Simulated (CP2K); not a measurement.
# GFN2-xTB run of CH6ClSi2 (SMILES C[Si]([SiH3])Cl)

Aim: the energy change on altering one bond length of CH6ClSi2 at GFN2-xTB, from 2 runs. 

Program for the calculation: CP2K 2026.2.

4 further runs of the same task are left out: 4 set aside as unsound or not needed. Runs told in other sessions of the task aren't counted.

## Step 1: Starting point

CH6ClSi2: 10 atoms, total charge 0, spin state doublet. As SMILES, `C[Si]([SiH3])Cl`. The coordinates come from a PBE0-D4/def2-TZVP relaxation.

Bond lengths: C1–Si2 1.872 Å, Si2–Si3 2.338 Å, Si2–Cl4 2.073 Å, C1–H5 1.093 Å, C1–H6 1.094 Å, C1–H7 1.092 Å, Si3–H8 1.485 Å, Si3–H9 1.490 Å, Si3–H10 1.489 Å. Some angles: C1–Si2–Si3 115.2°, C1–Si2–Cl4 108.2°, Si3–Si2–Cl4 108.6°, Si2–C1–H5 110.0°, Si2–C1–H6 110.4°, Si2–C1–H7 110.6°, Si2–Si3–H8 109.0°, Si2–Si3–H9 112.4°, Si2–Si3–H10 108.4°, H5–C1–H6 108.7°.

## Step 2: A single-point energy at GFN2-xTB

Input file qs.inp:

```
&GLOBAL
    PROJECT_NAME qs
    RUN_TYPE ENERGY
    PRINT_LEVEL MEDIUM
&END GLOBAL

&FORCE_EVAL
    METHOD Quickstep
    &DFT
        MULTIPLICITY 2
        UKS T
        &QS
            METHOD XTB
            EPS_DEFAULT 1.0E-10
            &XTB
                GFN_TYPE TBLITE
                &TBLITE
                    METHOD GFN2
                &END TBLITE
                CHECK_ATOMIC_CHARGES F
            &END XTB
        &END QS
        &POISSON
            PERIODIC NONE
            POISSON_SOLVER ANALYTIC
        &END POISSON
        &SCF
            SCF_GUESS ATOMIC
            EPS_SCF 1.0E-06
            MAX_SCF 150
            ADDED_MOS 4
            &DIAGONALIZATION
                ALGORITHM STANDARD
            &END DIAGONALIZATION
            &MIXING
                METHOD DIRECT_P_MIXING
                ALPHA 0.4
            &END MIXING
            &SMEAR ON
                METHOD FERMI_DIRAC
                ELECTRONIC_TEMPERATURE [K] 300
                FIXED_MAGNETIC_MOMENT 1.0
            &END SMEAR
        &END SCF
        &PRINT
            &MOMENTS
                PERIODIC F
                REFERENCE COM
                MAX_MOMENT 1
            &END MOMENTS
            &MO ON
                ENERGIES T
                OCCUPATION_NUMBERS T
                NDIGITS 6
                &EACH
                    QS_SCF 0
                &END EACH
                ADD_LAST NUMERIC
            &END MO
            &HIRSHFELD OFF
            &END HIRSHFELD
        &END PRINT
    &END DFT
    &SUBSYS
        &CELL
            ABC 20.6 20.5 19.7
            PERIODIC NONE
        &END CELL
        &COORD
            C      9.289850    11.910600     8.757600
            Si     9.714050    10.087300     8.771200
            Si    11.360950     9.460800    10.308000
            Cl     7.984350     9.022100     9.186600
            H     10.186150    12.500900     8.551600
            H      8.883950    12.215500     9.726300
            H      8.545850    12.126800     7.988300
            H     11.597950     7.999100    10.193000
            H     10.978850     9.783800    11.711700
            H     12.615650    10.188900     9.974400
        &END COORD
    &END SUBSYS
&END FORCE_EVAL
```

On the command line:

```bash
$ OMP_NUM_THREADS=1 cp2k.psmp -i qs.inp > qs.out 2>&1
```

Output:

```text
CP2K| version string:                                       CP2K version 2026.2
[...]
 GLOBAL| Method name                                                        CP2K
[...]
 GLOBAL| Run type                                                         ENERGY
[...]
                             - Atoms:                                         10
[...]
                             - Spherical basis functions:                     37
[...]
 Number of electrons:                                                         13
[...]
  *** SCF run converged in    18 steps ***
[...]
  Fermi energy:                                                -0.27924395472134
[...]
 TB_DIPOLE| Moment [Debye]          2.44806584       1.19280681      -0.74299951
 TB_DIPOLE| Derivative [a.u.]       0.00000000       0.00000000       0.00000000
[...]
 ENERGY| Total FORCE_EVAL ( QS ) energy [hartree]            -13.192251146371046
[...]
```

Wall time 0.32 s (1 thread of Arm Neoverse V1, shared host).

## Step 3: The distorted shape

Input file run.inp:

```
&GLOBAL
 PROJECT run
 RUN_TYPE ENERGY
 PRINT_LEVEL MEDIUM
&END GLOBAL

&FORCE_EVAL
 METHOD QS
 &DFT
  MULTIPLICITY 2
  SPIN_POLARIZED T
  &QS
   METHOD XTB
   EPS_DEFAULT 1.0E-10
   &XTB
    GFN_TYPE TBLITE
    &TBLITE
     METHOD GFN2
    &END TBLITE
    CHECK_ATOMIC_CHARGES F
   &END XTB
  &END QS
  ! isolated system
  &POISSON
   PERIODIC NONE
   POISSON_SOLVER ANALYTIC
  &END POISSON
  &SCF
   SCF_GUESS ATOMIC
   EPS_SCF 1.0E-06
   MAX_SCF 150
   ADDED_MOS 4
   &DIAGONALIZATION
    ALGORITHM STANDARD
   &END DIAGONALIZATION
   &MIXING
    METHOD DIRECT_P_MIXING
    ALPHA 0.4
   &END MIXING
   &SMEAR ON
    METHOD FERMI_DIRAC
    ELECTRONIC_TEMPERATURE [K] 300
    FIXED_MAGNETIC_MOMENT 1.0
   &END SMEAR
  &END SCF
  &PRINT
   &MOMENTS
    PERIODIC F
    REFERENCE COM
    MAX_MOMENT 1
   &END MOMENTS
   &MO ON
    ENERGIES T
    OCCUPATION_NUMBERS T
    NDIGITS 6
    &EACH
     QS_SCF 0
    &END EACH
    ADD_LAST NUMERIC
   &END MO
   &HIRSHFELD OFF
   &END HIRSHFELD
  &END PRINT
 &END DFT
 &SUBSYS
  &CELL
   ABC 20.6 20.5 19.7
   PERIODIC NONE
  &END CELL
  &COORD
   C      9.289850    11.910600     8.757600
   Si     9.714050    10.087300     8.771200
   Si    11.360950     9.460800    10.308000
   Cl     7.984350     9.022100     9.186600
   H     10.186150    12.500900     8.551600
   H      8.680998    12.367952    10.210655
   H      8.545850    12.126800     7.988300
   H     11.597950     7.999100    10.193000
   H     10.978850     9.783800    11.711700
   H     12.615650    10.188900     9.974400
  &END COORD
 &END SUBSYS
&END FORCE_EVAL
```

On the command line:

```bash
$ OMP_NUM_THREADS=1 cp2k.psmp -i run.inp > run.out 2>&1
```

Output:

```text
CP2K| version string:                                       CP2K version 2026.2
[...]
 GLOBAL| Method name                                                        CP2K
[...]
 GLOBAL| Run type                                                         ENERGY
[...]
                             - Atoms:                                         10
[...]
                             - Spherical basis functions:                     37
[...]
 Number of electrons:                                                         13
[...]
  *** SCF run converged in    22 steps ***
[...]
  Fermi energy:                                                -0.29711805235609
[...]
 TB_DIPOLE| Moment [Debye]          2.87425545       0.67430155      -1.17939826
 TB_DIPOLE| Derivative [a.u.]       0.00000000       0.00000000       0.00000000
[...]
 ENERGY| Total FORCE_EVAL ( QS ) energy [hartree]            -13.128533770818942
[...]
```

It took 0.32 s on 1 thread of Arm Neoverse V1, shared host.

## Step 4: Summary of results

Level: GFN2-xTB.

```
                                                         quantity          value
                                        first shape: total energy   -13.19225 Eh
           first shape: dipole moment (from atomic charges alone)         2.82 D
                  first shape: HOMO energy (highest over α and β)       -8.28 eV
                   first shape: LUMO energy (lowest over α and β)       -7.80 eV
                                   first shape: dispersion energy  -19.07 kJ/mol
                                    distorted shape: total energy   -13.12853 Eh
       distorted shape: dipole moment (from atomic charges alone)         3.18 D
              distorted shape: HOMO energy (highest over α and β)       -8.50 eV
               distorted shape: LUMO energy (lowest over α and β)       -8.06 eV
                               distorted shape: dispersion energy  -21.25 kJ/mol
energy change with the C1–H6 bond stretched from 1.094 to 1.641 Å       1.734 eV
```

**Reading.** With the C1–H6 bond stretched from 1.094 to 1.641 Å the energy rises by 1.73 eV (167 kJ/mol). The first shape isn't relaxed at this level, so the change isn't measured from a minimum. The dipole (first shape) comes from point charges on the atoms alone, without atomic dipoles, so it is partial. The dipole (distorted shape) comes from point charges on the atoms alone, without atomic dipoles, so it is partial.
